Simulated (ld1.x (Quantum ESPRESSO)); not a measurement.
# A TM potential for Mo, from input to tests, part 2 of 2

Task: generate the file, and judge it by its errors in other configurations, its logarithmic derivatives, its ghosts and its cutoff.

ld1.x (Quantum ESPRESSO) 7.5; PBE, scalar-relativistic. Step numbers count through all parts.

## 3. Configuration tests

Input file Mo.test.in:

```
 &input
   title='Mo', zed=42., rel=1, dft='PBE', iswitch=2,
   config='[Kr] 4d5 5s1 5p0'
 /
 &test
   file_pseudo='Mo.UPF', nconf=8,
   configts(1)='4s2 4p6 4d5 5s1 5p0',
   configts(2)='4s2 4p6 4d5 5s0 5p0',
   configts(3)='4s2 4p6 4d4 5s0 5p0',
   configts(4)='4s2 4p6 4d3 5s0 5p0',
   configts(5)='4s2 4p6 4d5 5s0.5 5p0',
   configts(6)='4s2 4p5 4d5 5s1 5p0',
   configts(7)='4s2 4p6 4d4 5s2 5p0',
   configts(8)='4s2 4p6 4d6 5s0 5p0'
 /
```

On the command line:

```bash
$ ld1.x < Mo.test.in > Mo.test.out
```

Mo.test.out, the pseudopotential blocks:

```text
     ---------------------- Testing the pseudopotential ----------------------

     Mo
     scalar relativistic calculation

     atomic number is 42.00   valence charge is 14.00
     dft =PBE   lsd =0 sic =0 latt =0  beta=0.20 tr2=1.0E-14
     mesh =1229 r(mesh) = 100.71859 xmin = -7.00 dx = 0.01250

     n l     nl             e AE (Ry)        e PS (Ry)    De AE-PS (Ry)
     1 0     4S   1( 2.00)       -4.72938       -4.72944        0.00006
     2 1     4P   1( 6.00)       -2.82861       -2.82865        0.00004
     3 2     4D   1( 5.00)       -0.27582       -0.27582       -0.00000
     2 0     5S   1( 1.00)       -0.30034       -0.29500       -0.00534  !
     3 1     5P   1( 0.00)       -0.07669       -0.07592       -0.00077

     eps = 6.9E-15  iter = 16

     Etot =   -8097.243804 Ry,   -4048.621902 Ha, -110168.614337 eV
     Etotps =  -171.952317 Ry,     -85.976159 Ha,   -2339.530459 eV

     Ekin =      45.028728 Ry,      22.514364 Ha,     612.647054 eV
     Encl =    -279.148573 Ry,    -139.574286 Ha,   -3798.009815 eV
     Ehrt =     112.000500 Ry,      56.000250 Ha,    1523.844429 eV
     Ecxc =     -53.557818 Ry,     -26.778909 Ha,    -728.691234 eV
     (Ecc =     -35.807279 Ry,     -17.903640 Ha,    -487.182853 eV)
     Epseu=       3.724846 Ry,       1.862423 Ha,      50.679107 eV

     ---------------------- End of pseudopotential test ----------------------

     ---------------------- Testing the pseudopotential ----------------------

     Mo
     scalar relativistic calculation

     atomic number is 42.00   valence charge is 14.00
     dft =PBE   lsd =0 sic =0 latt =0  beta=0.20 tr2=1.0E-14
     mesh =1229 r(mesh) = 100.71859 xmin = -7.00 dx = 0.01250

     n l     nl             e AE (Ry)        e PS (Ry)    De AE-PS (Ry)
     1 0     4S   1( 2.00)       -5.22677       -5.23138        0.00461
     2 1     4P   1( 6.00)       -3.32867       -3.33285        0.00418
     3 2     4D   1( 5.00)       -0.76541       -0.77082        0.00541  !
     2 0     5S   1( 0.00)       -0.72238       -0.72660        0.00422
     3 1     5P   1( 0.00)       -0.43422       -0.44637        0.01215  !

     eps = 3.9E-16  iter =  9

     Etot =   -8096.737397 Ry,   -4048.368698 Ha, -110161.724320 eV
     Etotps =  -171.446360 Ry,     -85.723180 Ha,   -2332.646561 eV
     dEtot_ae =       0.506407 Ry
     dEtot_ps =       0.505957 Ry,   Delta E=       0.000450 Ry

     Ekin =      45.216814 Ry,      22.608407 Ha,     615.206098 eV
     Encl =    -272.241028 Ry,    -136.120514 Ha,   -3704.027888 eV
     Ehrt =     105.231567 Ry,      52.615783 Ha,    1431.748404 eV
     Ecxc =     -53.231136 Ry,     -26.615568 Ha,    -724.246501 eV
     (Ecc =     -35.807279 Ry,     -17.903640 Ha,    -487.182853 eV)
     Epseu=       3.577423 Ry,       1.788712 Ha,      48.673326 eV

     ---------------------- End of pseudopotential test ----------------------

     ---------------------- Testing the pseudopotential ----------------------

     Mo
     scalar relativistic calculation

     atomic number is 42.00   valence charge is 14.00
     dft =PBE   lsd =0 sic =0 latt =0  beta=0.20 tr2=1.0E-14
     mesh =1229 r(mesh) = 100.71859 xmin = -7.00 dx = 0.01250

     n l     nl             e AE (Ry)        e PS (Ry)    De AE-PS (Ry)
     1 0     4S   1( 2.00)       -6.08228       -6.08613        0.00385
     2 1     4P   1( 6.00)       -4.17108       -4.17495        0.00388
     3 2     4D   1( 4.00)       -1.53074       -1.53721        0.00647  !
     2 0     5S   1( 0.00)       -1.30116       -1.30747        0.00630  !
     3 1     5P   1( 0.00)       -0.93263       -0.95102        0.01839  !

     eps = 3.1E-15  iter =  7

     Etot =   -8095.600994 Ry,   -4047.800497 Ha, -110146.262764 eV
     Etotps =  -170.303820 Ry,     -85.151910 Ha,   -2317.101510 eV
     dEtot_ae =       1.642810 Ry
     dEtot_ps =       1.648497 Ry,   Delta E=      -0.005687 Ry

     Ekin =      43.748606 Ry,      21.874303 Ha,     595.230109 eV
     Encl =    -260.074851 Ry,    -130.037425 Ha,   -3538.498606 eV
     Ehrt =      94.826006 Ry,      47.413003 Ha,    1290.173539 eV
     Ecxc =     -52.488373 Ry,     -26.244186 Ha,    -714.140692 eV
     (Ecc =     -35.807279 Ry,     -17.903640 Ha,    -487.182853 eV)
     Epseu=       3.684791 Ry,       1.842396 Ha,      50.134141 eV

     ---------------------- End of pseudopotential test ----------------------

     ---------------------- Testing the pseudopotential ----------------------

     Mo
     scalar relativistic calculation

     atomic number is 42.00   valence charge is 14.00
     dft =PBE   lsd =0 sic =0 latt =0  beta=0.20 tr2=1.0E-14
     mesh =1229 r(mesh) = 100.71859 xmin = -7.00 dx = 0.01250

     n l     nl             e AE (Ry)        e PS (Ry)    De AE-PS (Ry)
     1 0     4S   1( 2.00)       -7.07800       -7.07955        0.00155
     2 1     4P   1( 6.00)       -5.14642       -5.14865        0.00223
     3 2     4D   1( 3.00)       -2.41857       -2.42433        0.00576  !
     2 0     5S   1( 0.00)       -1.96231       -1.96756        0.00524  !
     3 1     5P   1( 0.00)       -1.51918       -1.54106        0.02188  !

     eps = 1.2E-15  iter =  7

     Etot =   -8093.635334 Ry,   -4046.817667 Ha, -110119.518600 eV
     Etotps =  -168.331873 Ry,     -84.165937 Ha,   -2290.271812 eV
     dEtot_ae =       3.608470 Ry
     dEtot_ps =       3.620444 Ry,   Delta E=      -0.011974 Ry

     Ekin =      41.489493 Ry,      20.744746 Ha,     564.493305 eV
     Encl =    -245.751214 Ry,    -122.875607 Ha,   -3343.615602 eV
     Ehrt =      83.639675 Ry,      41.819837 Ha,    1137.975751 eV
     Ecxc =     -51.583673 Ry,     -25.791837 Ha,    -701.831630 eV
     (Ecc =     -35.807279 Ry,     -17.903640 Ha,    -487.182853 eV)
     Epseu=       3.873846 Ry,       1.936923 Ha,      52.706364 eV

     ---------------------- End of pseudopotential test ----------------------

     ---------------------- Testing the pseudopotential ----------------------

     Mo
     scalar relativistic calculation

     atomic number is 42.00   valence charge is 14.00
     dft =PBE   lsd =0 sic =0 latt =0  beta=0.20 tr2=1.0E-14
     mesh =1229 r(mesh) = 100.71859 xmin = -7.00 dx = 0.01250

     n l     nl             e AE (Ry)        e PS (Ry)    De AE-PS (Ry)
     1 0     4S   1( 2.00)       -4.96581       -4.96857        0.00276
     2 1     4P   1( 6.00)       -3.06652       -3.06902        0.00250
     3 2     4D   1( 5.00)       -0.51001       -0.51290        0.00289
     2 0     5S   1( 0.50)       -0.50411       -0.50355       -0.00056
     3 1     5P   1( 0.00)       -0.24675       -0.25187        0.00512  !

     eps = 4.8E-15  iter = 12

     Etot =   -8097.043394 Ry,   -4048.521697 Ha, -110165.887629 eV
     Etotps =  -171.753363 Ry,     -85.876682 Ha,   -2336.823554 eV
     dEtot_ae =       0.200409 Ry
     dEtot_ps =       0.198954 Ry,   Delta E=       0.001455 Ry

     Ekin =      45.137105 Ry,      22.568552 Ha,     614.121595 eV
     Encl =    -275.860152 Ry,    -137.930076 Ha,   -3753.268573 eV
     Ehrt =     108.711860 Ry,      54.355930 Ha,    1479.100209 eV
     Ecxc =     -53.400656 Ry,     -26.700328 Ha,    -726.552940 eV
     (Ecc =     -35.807279 Ry,     -17.903640 Ha,    -487.182853 eV)
     Epseu=       3.658480 Ry,       1.829240 Ha,      49.776155 eV

     ---------------------- End of pseudopotential test ----------------------

     ---------------------- Testing the pseudopotential ----------------------

     Mo
     scalar relativistic calculation

     atomic number is 42.00   valence charge is 14.00
     dft =PBE   lsd =0 sic =0 latt =0  beta=0.20 tr2=1.0E-14
     mesh =1229 r(mesh) = 100.71859 xmin = -7.00 dx = 0.01250

     n l     nl             e AE (Ry)        e PS (Ry)    De AE-PS (Ry)
     1 0     4S   1( 2.00)       -5.59775       -5.60443        0.00669  !
     2 1     4P   1( 5.00)       -3.67238       -3.67774        0.00536  !
     3 2     4D   1( 5.00)       -1.01033       -1.01419        0.00385
     2 0     5S   1( 1.00)       -0.82307       -0.82078       -0.00229
     3 1     5P   1( 0.00)       -0.50063       -0.50628        0.00565  !

     eps = 5.9E-15  iter = 13

     Etot =   -8094.012300 Ry,   -4047.006150 Ha, -110124.647487 eV
     Etotps =  -168.716365 Ry,     -84.358183 Ha,   -2295.503094 eV
     dEtot_ae =       3.231504 Ry
     dEtot_ps =       3.235952 Ry,   Delta E=      -0.004448 Ry

     Ekin =      45.485479 Ry,      22.742739 Ha,     618.861464 eV
     Encl =    -266.129009 Ry,    -133.064504 Ha,   -3620.869625 eV
     Ehrt =     101.150890 Ry,      50.575445 Ha,    1376.227968 eV
     Ecxc =     -52.651366 Ry,     -26.325683 Ha,    -716.358332 eV
     (Ecc =     -35.807279 Ry,     -17.903640 Ha,    -487.182853 eV)
     Epseu=       3.427641 Ry,       1.713820 Ha,      46.635430 eV

     ---------------------- End of pseudopotential test ----------------------

     ---------------------- Testing the pseudopotential ----------------------

     Mo
     scalar relativistic calculation

     atomic number is 42.00   valence charge is 14.00
     dft =PBE   lsd =0 sic =0 latt =0  beta=0.20 tr2=1.0E-14
     mesh =1229 r(mesh) = 100.71859 xmin = -7.00 dx = 0.01250

     n l     nl             e AE (Ry)        e PS (Ry)    De AE-PS (Ry)
     1 0     4S   1( 2.00)       -4.93174       -4.93312        0.00138
     2 1     4P   1( 6.00)       -3.02022       -3.02195        0.00173
     3 2     4D   1( 4.00)       -0.41543       -0.41659        0.00116
     2 0     5S   1( 2.00)       -0.35854       -0.35012       -0.00842  !
     3 1     5P   1( 0.00)       -0.10539       -0.10230       -0.00309

     eps = 2.8E-15  iter = 13

     Etot =   -8097.229206 Ry,   -4048.614603 Ha, -110168.415718 eV
     Etotps =  -171.930552 Ry,     -85.965276 Ha,   -2339.234322 eV
     dEtot_ae =       0.014598 Ry
     dEtot_ps =       0.021766 Ry,   Delta E=      -0.007167 Ry

     Ekin =      43.845076 Ry,      21.922538 Ha,     596.542646 eV
     Encl =    -276.065840 Ry,    -138.032920 Ha,   -3756.067102 eV
     Ehrt =     109.617322 Ry,      54.808661 Ha,    1491.419641 eV
     Ecxc =     -53.305614 Ry,     -26.652807 Ha,    -725.259821 eV
     (Ecc =     -35.807279 Ry,     -17.903640 Ha,    -487.182853 eV)
     Epseu=       3.978505 Ry,       1.989252 Ha,      54.130314 eV

     ---------------------- End of pseudopotential test ----------------------

     ---------------------- Testing the pseudopotential ----------------------

     Mo
     scalar relativistic calculation

     atomic number is 42.00   valence charge is 14.00
     dft =PBE   lsd =0 sic =0 latt =0  beta=0.20 tr2=1.0E-14
     mesh =1229 r(mesh) = 100.71859 xmin = -7.00 dx = 0.01250

     n l     nl             e AE (Ry)        e PS (Ry)    De AE-PS (Ry)
     1 0     4S   1( 2.00)       -4.57216       -4.57286        0.00070
     2 1     4P   1( 6.00)       -2.67899       -2.67927        0.00028
     3 2     4D   1( 6.00)       -0.16965       -0.17013        0.00049
     2 0     5S   1( 0.00)       -0.25380       -0.25141       -0.00240
     3 1     5P   1( 0.00)       -0.05553       -0.05640        0.00087

     eps = 7.2E-15  iter = 12

     Etot =   -8097.187759 Ry,   -4048.593879 Ha, -110167.851807 eV
     Etotps =  -171.900103 Ry,     -85.950052 Ha,   -2338.820056 eV
     dEtot_ae =       0.056045 Ry
     dEtot_ps =       0.052214 Ry,   Delta E=       0.003831 Ry

     Ekin =      45.901690 Ry,      22.950845 Ha,     624.524305 eV
     Encl =    -281.482067 Ry,    -140.741034 Ha,   -3829.758628 eV
     Ehrt =     113.890691 Ry,      56.945345 Ha,    1549.561785 eV
     Ecxc =     -53.754087 Ry,     -26.877044 Ha,    -731.361612 eV
     (Ecc =     -35.807279 Ry,     -17.903640 Ha,    -487.182853 eV)
     Epseu=       3.543671 Ry,       1.771835 Ha,      48.214094 eV

     ---------------------- End of pseudopotential test ----------------------
```

The tests as a table, with energies relative to 4s2 4p6 4d5 5s1 5p0.

```tsv
valence configuration	charge	ΔE all-electron (eV)	error AE − PS (meV)
4s2 4p6 4d5 5s0 5p0	+1	6.890	+6.1
4s2 4p6 4d4 5s0 5p0	+2	22.352	-77
4s2 4p6 4d3 5s0 5p0	+3	49.096	-163
4s2 4p6 4d5 5s0.5 5p0	+0.5	2.727	+20
4s2 4p5 4d5 5s1 5p0	+1	43.967	-61
4s2 4p6 4d4 5s2 5p0	0	0.199	-98
4s2 4p6 4d6 5s0 5p0	0	0.763	+52
```

## 4. Does it scatter like the atom?

Taken from the files of the generation run. The phase is arctan(r·u′/u) with u = r·R, unwrapped, with energies in Ry. A pole is an energy at which the radial function vanishes at the test radius. The pseudo phase is shifted by a multiple of π to meet the all-electron one at the reference energy. Levels narrower than the energy grid can be missing from the poles. The last column is the largest difference on the grid between −1 and +1 Ry.

| channel | radius (bohr) | reference (Ry) | poles AE | poles PS | window around the reference with phases within 0.05 rad (Ry) | largest difference near zero (rad) |
| --- | --- | --- | --- | --- | --- | --- |
| s | 1.95 | -4.73 | -4.27 | -4.27 | below 1.1 | 0.034 |
| p | 1.95 | -2.83 | -2.06 | -2.05 | below 2.7 | 0.006 |
| d | 1.95 | -0.28 | 1.53 | 1.53 | the whole range | 0.000 |

Phases (rad) along the scan:

| E (Ry) | s AE | s PS | p AE | p PS |
| --- | --- | --- | --- | --- |
| -7.00 | 1.294 | 1.294 | 1.335 | 1.335 |
| -6.48 | 1.252 | 1.252 | 1.318 | 1.318 |
| -5.96 | 1.170 | 1.171 | 1.296 | 1.296 |
| -5.44 | 0.901 | 0.903 | 1.265 | 1.265 |
| -4.92 | -0.898 | -0.898 | 1.218 | 1.218 |
| -4.40 | -1.526 | -1.525 | 1.135 | 1.135 |
| -3.88 | -1.653 | -1.652 | 0.937 | 0.938 |
| -3.36 | -1.714 | -1.713 | 0.109 | 0.111 |
| -2.84 | -1.756 | -1.755 | -1.193 | -1.193 |
| -2.32 | -1.793 | -1.791 | -1.502 | -1.502 |
| -1.80 | -1.829 | -1.826 | -1.617 | -1.616 |
| -1.28 | -1.870 | -1.865 | -1.683 | -1.682 |
| -0.76 | -1.919 | -1.912 | -1.732 | -1.730 |
| -0.24 | -1.984 | -1.972 | -1.776 | -1.773 |
| 0.28 | -2.074 | -2.055 | -1.820 | -1.816 |
| 0.80 | -2.212 | -2.178 | -1.870 | -1.864 |
| 1.32 | -2.444 | -2.378 | -1.933 | -1.922 |
| 1.84 | -2.848 | -2.720 | -2.018 | -2.001 |
| 2.36 | -3.415 | -3.241 | -2.146 | -2.115 |
| 2.88 | -3.889 | -3.752 | -2.359 | -2.297 |
| 3.40 | -4.169 | -4.081 | -2.739 | -2.614 |
| 3.92 | -4.331 | -4.272 | -3.319 | -3.130 |
| 4.44 | -4.433 | -4.390 | -3.838 | -3.683 |
| 4.96 | -4.503 | -4.469 | -4.144 | -4.045 |

## 5. Cutoff and ghost test in a Bessel basis

A separate test, outside the generator: the pseudo-atom's Hamiltonian at the reference potential is diagonalised in spherical Bessel functions j_l(qr) that vanish at 20 bohr, with q² up to the cutoff.

All-electron valence levels (Ry): 4s -4.7294, 5s -0.3003, 4p -2.8286, 5p -0.0767, 4d -0.2758. The lowest levels of each channel (Ry) by cutoff; the last column sums, over occupied levels, occupation times the distance from the level at 400 Ry. A positive value at high cutoff is not a bound level.

```
cutoff (Ry)     s #1     s #2     p #1     p #2     d #1    f #1  Σ f·Δε (mRy)
          8  -3.9210  -0.2214  -2.1861  -0.0478   0.0092  0.1049        6971.1
         15  -4.1413  -0.2367  -2.7309  -0.0708  -0.1155  0.1049        2623.0
         30  -4.6331  -0.2838  -2.7693  -0.0728  -0.2616  0.1049         631.0
         45  -4.7006  -0.2918  -2.8139  -0.0751  -0.2755  0.1049         151.1
         70  -4.7138  -0.2933  -2.8264  -0.0757  -0.2758  0.1049          46.6
        100  -4.7277  -0.2948  -2.8276  -0.0758  -0.2758  0.1049           9.7
        160  -4.7290  -0.2950  -2.8285  -0.0759  -0.2758  0.1049           1.4
        180  -4.7293  -0.2950  -2.8286  -0.0759  -0.2758  0.1049           0.6
        230  -4.7294  -0.2950  -2.8286  -0.0759  -0.2758  0.1049           0.1
        400  -4.7294  -0.2950  -2.8287  -0.0759  -0.2758  0.1049           0.0
```

The sum stays within 10 mRy from 100 Ry and within 1 mRy from 180 Ry. The sum leaves out empty levels, which can need more. Ghost test: no level below the all-electron spectrum of its channel (s, p, d, f tested).

## 6. Outcome

This closing draws on all 2 parts.

```
                                                quantity                              value
               cutoffs for 10 and 1 mRy, occupied levels                  100 Ry and 180 Ry
                                            bound ghosts                         none found
                       largest miss of a reference level                        73 meV (5s)
                            largest test error (AE − PS)  -163 meV, for 4s2 4p6 4d3 5s0 5p0
largest phase difference near zero energy, channels read                          0.034 rad
```

Already in the reference configuration the 5s level is off by 73 meV; it has no partial wave or projector of its own. By total energies transferability is poor: the largest error is 163 meV on 49.1 eV, for 4s2 4p6 4d3 5s0 5p0. That test lies far up in energy; among those under 40 eV, nearer to bonding, the largest error is 98 meV. By its cutoff, 100 Ry for the looser tolerance, it is hard. The slowest occupied level is 4s: taken alone it needs 140 Ry to come within 1 mRy, against 110 Ry for 4p. No bound ghost shows below the valence levels. Near zero energy the largest phase difference among the channels read is 0.03 rad, in the s channel. All of this concerns the isolated atom, not yet a solid.

Timing: the calculation behind this took 1.6 s (wall time) on one thread of Arm Neoverse V1. The machine was shared with other jobs, which can slow a run.
